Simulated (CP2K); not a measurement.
# GeH2ClF (SMILES [F][GeH2][Cl]): GFN2-xTB, part 2 of 2

CP2K 2026.2.

### 3 The doublet cation

File molecule.xyz:

```xyz
5

F     -0.242000    -0.508000     1.588600
Ge     0.139900    -0.089200    -0.045500
Cl    -1.390300     1.244900    -0.698900
H      0.067600    -1.375500    -0.867400
H      1.474700     0.654200    -0.018300
```

File molecule.inp:

```
&FORCE_EVAL
  METHOD QUICKSTEP
  &DFT
    CHARGE 1
    MULTIPLICITY 2
    UKS T
    &QS
      METHOD XTB
      EPS_DEFAULT 1.0E-10
      &XTB
        GFN_TYPE TBLITE
        &TBLITE
          METHOD GFN2
        &END TBLITE
        CHECK_ATOMIC_CHARGES F
      &END XTB
    &END QS
    &POISSON
      PERIODIC NONE
      POISSON_SOLVER ANALYTIC
    &END POISSON
    &SCF
      SCF_GUESS ATOMIC
      EPS_SCF 1.0E-07
      MAX_SCF 150
      ADDED_MOS 4
      &DIAGONALIZATION
        ALGORITHM STANDARD
      &END DIAGONALIZATION
      &MIXING
        METHOD DIRECT_P_MIXING
        ALPHA 0.4
      &END MIXING
      &SMEAR ON
        METHOD FERMI_DIRAC
        ELECTRONIC_TEMPERATURE [K] 300
      &END SMEAR
    &END SCF
    &PRINT
      &MOMENTS
        PERIODIC F
        REFERENCE COM
        MAX_MOMENT 1
      &END MOMENTS
      &MO ON
        ENERGIES T
        OCCUPATION_NUMBERS T
        NDIGITS 6
        &EACH
          QS_SCF 0
        &END EACH
        ADD_LAST NUMERIC
      &END MO
      &HIRSHFELD OFF
      &END HIRSHFELD
    &END PRINT
  &END DFT
  &SUBSYS
    &CELL
      ABC 12.9 12.6 12.5
      PERIODIC NONE
    &END CELL
    &TOPOLOGY
      COORD_FILE_NAME molecule.xyz
      COORD_FILE_FORMAT XYZ
      &CENTER_COORDINATES
      &END CENTER_COORDINATES
    &END TOPOLOGY
  &END SUBSYS
&END FORCE_EVAL

&GLOBAL
  PROJECT_NAME molecule
  RUN_TYPE ENERGY
  PRINT_LEVEL MEDIUM
&END GLOBAL
```

Run with:

```
$ OMP_NUM_THREADS=1 cp2k.psmp -i molecule.inp -o molecule.out
```

Standard output:

```text
CP2K| version string:                                       CP2K version 2026.2
 CP2K| Input file name                                              molecule.inp

 GLOBAL| Basis set file name                                           BASIS_SET
 GLOBAL| Potential file name                                           POTENTIAL
 GLOBAL| Coordinate file name                                       molecule.xyz
 GLOBAL| Method name                                                        CP2K
 GLOBAL| Project name                                                   molecule
 GLOBAL| Run type                                                         ENERGY
 GLOBAL| FFT library                                                       FFTW3
 GLOBAL| Diagonalization library                                       ScaLAPACK
 GLOBAL| Global print level                                               MEDIUM
 GLOBAL| Total number of message passing processes                             1
 GLOBAL| Number of threads for this process                                    1
 GLOBAL| CPU model name           Intel(R) Xeon(R) Platinum 8259CL CPU @ 2.50GHz

 CELL| Volume [angstrom^3]:                                          2031.750000
 CELL| Vector a [angstrom]:      12.900     0.000     0.000   |a| =    12.900000
 CELL| Vector b [angstrom]:       0.000    12.600     0.000   |b| =    12.600000
 CELL| Vector c [angstrom]:       0.000     0.000    12.500   |c| =    12.500000
 CELL| Angle (b,c), alpha [degree]:                                    90.000000
 CELL| Angle (a,c), beta  [degree]:                                    90.000000
 CELL| Angle (a,b), gamma [degree]:                                    90.000000
 CELL| Numerically orthorhombic:                                             YES
 CELL| Periodicity                                                          NONE

 GENERATE|  Preliminary Number of Bonds generated:                             0
 GENERATE|  Achieved consistency in connectivity generation.

                  #####   #####        #     #   #     #       #
                 #     # #     #      #    ##### #     #   # #####  ####
                 #     # #           #       #   ###   #       #   #    #
                 #     #  #####     #        #   #  #  #   #   #   ######
                 #   # #       #   #         #   #   # #   #   #   #
                 #    #  #     #  #          #   #  #  # # #   #    #   #
                  #### #  #####  #           #   ###   ##  #   #     ###

                                   GFN2-xTB
                                 Version 0.0

 xTB| Parameter file                                             xTB1_parameters
 xTB| Basis expansion STO-NG                                                   6
 xTB| Basis expansion STO-NG for Hydrogen                                      4
 xTB| Repulsive pair potential accuracy                               0.1000E-09
 xTB| Repulsive enhancement factor                                      0.000000
 xTB| Halogen interaction potential                                            T
 xTB| Halogen interaction potential cutoff radius                         20.000
 xTB| Nonbonded interactions                                                   F
 xTB| vdW potential type:                                              DFTD3(BJ)
 xTB| D3 Dispersion: Parameter                                         dftd3.dat
 xTB| Huckel constants ks kp kd                        1.850     2.250     2.000
 xTB| Huckel constants ksp k2sh                                  2.080     2.850
 xTB| Mataga-Nishimoto exponent                                            2.000
 xTB| Repulsion potential exponent                                         1.500
 xTB| Coordination number scaling kcn(s) kcn(p) kc     0.006    -0.003    -0.005
 xTB| Electronegativity scaling                                           -0.007
 xTB| Halogen potential scaling kxr kx2                          1.300     0.440
 xTB| SCC mixer:                                                       AUTO
 xTB| tblite accuracy:                                                 1.000E+00
 xTB| tblite SCC mixer damping:                                            0.400
 xTB| tblite SCC mixer iterations:                                           250
 xTB| tblite SCC mixer memory:                                               250
 xTB| tblite SCC mixer solver:                                         GVD
 xTB| tblite SCC mixer omega0:                                         1.000E-02
 xTB| tblite SCC mixer min weight:                                     1.000E+00
 xTB| tblite SCC mixer max weight:                                     1.000E+05
 xTB| tblite SCC mixer weight factor:                                  1.000E-02

 ATOMIC KIND INFORMATION

  1. Atomic kind: F                                     Number of atoms:       1

     Orbital Basis Set                                                 F _STO-4G

       Number of orbital shell sets:                                           2
       Number of orbital shells:                                               2
       Number of primitive Cartesian functions:                                8
       Number of Cartesian basis functions:                                    4
       Number of spherical basis functions:                                    4
       Norm type:                                                              3

     AE Potential information for                                       Fluorine
       Gaussian exponent of the core charge distribution:               3.858025
       Electronic configuration (s p d ...):                       2   5   0   0

[... 124 lines left out ...]
  Step     Update method      Time    Convergence         Total energy    Change
[... 33 lines left out ...]
  *** SCF run converged in    31 steps ***

  Core Hamiltonian energy:                                    -11.87212653252904
  Repulsive potential energy:                                   0.01593736288455
  Electrostatic energy:                                         0.10711225744327
  Self-consistent dispersion energy:                           -0.00173001781628
  Non-self consistent dispersion energy:                        0.00000035180273
  Correction for halogen bonding:                               0.00000000000000
  Electronic entropic energy:                                  -0.00009757126846
  Fermi energy:                                                -0.68111861565310

  Total energy:                                               -11.75565105459297
  Total energy (extrapolated to T->0):                        -11.75560226895874

 MULLIKEN POPULATION ANALYSIS

 # Atom  Element  Kind  Atomic population (alpha,beta)   Net charge  Spin moment
      1   F          1           3.585684     3.530648    -0.116333     0.055036
      2   Ge         2           1.908902     1.797371     0.293727     0.111531
      3   Cl         3           3.564752     3.158480     0.276768     0.406272
      4   H          4           0.470344     0.256735     0.272921     0.213609
      5   H          4           0.470314     0.256769     0.272917     0.213545
 # Total charge and spin         9.999997     9.000003     1.000000

 TB_DIPOLE| Dipole type                                             non-periodic
 TB_DIPOLE| Ref. Point [Bohr]      11.49173525      12.42793434      11.14698918
 TB_DIPOLE| Moment [a.u.]           0.81637900      -0.05800448      -1.21445628
 TB_DIPOLE| Moment [Debye]          2.07502825      -0.14743266      -3.08683966
 TB_DIPOLE| Derivative [a.u.]       0.00000000       0.00000000       0.00000000

 MO| ALPHA EIGENVALUES AND OCCUPATION NUMBERS
 MO|
 MO|  Index      Eigenvalue [a.u.]        Eigenvalue [eV]             Occupation
 MO|      1              -1.287090             -35.023491               1.000000
 MO|      2              -1.035126             -28.167214               1.000000
 MO|      3              -0.902752             -24.565133               1.000000
[... 20 lines of this table left out ...]
 MO|     24               0.733756              19.966510               0.000000
 MO| Sum:                                                               9.999997
 MO| E(Fermi):           -0.681119 a.u.        -18.534180 eV

 MO| BETA EIGENVALUES AND OCCUPATION NUMBERS
 MO|
 MO|  Index      Eigenvalue [a.u.]        Eigenvalue [eV]             Occupation
 MO|      1              -1.273101             -34.642849               1.000000
 MO|      2              -1.031891             -28.079188               1.000000
 MO|      3              -0.897128             -24.412085               1.000000
[... 9 lines of this table left out ...]
 MO|     13              -0.345827              -9.410421               0.000000
 MO| Sum:                                                               9.000003
 MO| E(Fermi):           -0.681119 a.u.        -18.534180 eV

 ENERGY| Total FORCE_EVAL ( QS ) energy [hartree]            -11.755651054592972

 MEMORY| Estimated peak process memory [MiB]                                 188

 -------------------------------------------------------------------------------
 ----                             MULTIGRID INFO                            ----
 -------------------------------------------------------------------------------
 total grid count     :          1122              cutoff [a.u.]            1.00

 -------------------------------------------------------------------------------
 -                                                                             -
 -                                T I M I N G                                  -
 -                                                                             -
 -------------------------------------------------------------------------------
 SUBROUTINE                       CALLS  ASD         SELF TIME        TOTAL TIME
                                MAXIMUM       AVERAGE  MAXIMUM  AVERAGE  MAXIMUM
 CP2K                                 1  1.0    0.007    0.007    0.245    0.245
 qs_energies                          1  2.0    0.000    0.000    0.228    0.228
 scf_env_do_scf                       1  3.0    0.000    0.000    0.221    0.221
 scf_env_do_scf_inner_loop           31  4.0    0.014    0.014    0.221    0.221
 qs_scf_new_mos                      31  5.0    0.001    0.001    0.179    0.179
 calculate_dm_sparse                 64  6.0    0.001    0.001    0.095    0.095
 cp_dbcsr_plus_fm_fm_t               64  7.0    0.001    0.001    0.094    0.094
 dbcsr_multiply_generic              64  8.0    0.004    0.004    0.069    0.069
 copy_dbcsr_to_fm                   124  6.5    0.002    0.002    0.045    0.045
 dbcsr_complete_redistribute        251  8.2    0.014    0.014    0.039    0.039
 make_m2s                           128  9.0    0.002    0.002    0.038    0.038
 qs_diis_b_step                      30  6.0    0.001    0.001    0.031    0.031
 eigensolver                         63  6.0    0.003    0.003    0.028    0.028
 copy_fm_to_dbcsr                   127  8.0    0.001    0.001    0.022    0.022
 cp_fm_syevd                         63  7.0    0.000    0.000    0.021    0.021
 -------------------------------------------------------------------------------

 -------------------------------------------------------------------------------
```

Run time: 1.4 s. Hardware: 1 thread of Intel Xeon Platinum 8259CL at 2.50GHz (Skylake/Cascade Lake), shared host; peak memory 0.19 GiB.

### 4 Results

What follows sums up all 2 parts.

At GFN2-xTB:

| quantity | value |
| --- | --- |
| singlet GeH2ClF: total energy | -12.31720 Eh |
| singlet GeH2ClF: dipole moment (from atomic charges alone) | 2.39 D |
| singlet GeH2ClF: HOMO energy | -12.12 eV |
| singlet GeH2ClF: LUMO energy | -4.58 eV |
| singlet GeH2ClF: HOMO–LUMO gap | 7.55 eV |
| doublet cation: total energy | -11.75565 Eh |
| doublet cation: HOMO energy (highest over α and β) | -18.66 eV |
| doublet cation: LUMO energy (lowest over α and β) | -18.41 eV |
| vertical ionisation energy (to the doublet cation) | 15.281 eV |

In words: Removing an electron at fixed nuclei costs 15.28 eV (352 kcal/mol). xTB total energies overstate such differences by several eV unless an empirical shift is taken off; none is applied here. The dipole (singlet GeH2ClF) comes from point charges on the atoms alone, without atomic dipoles, so it is partial.
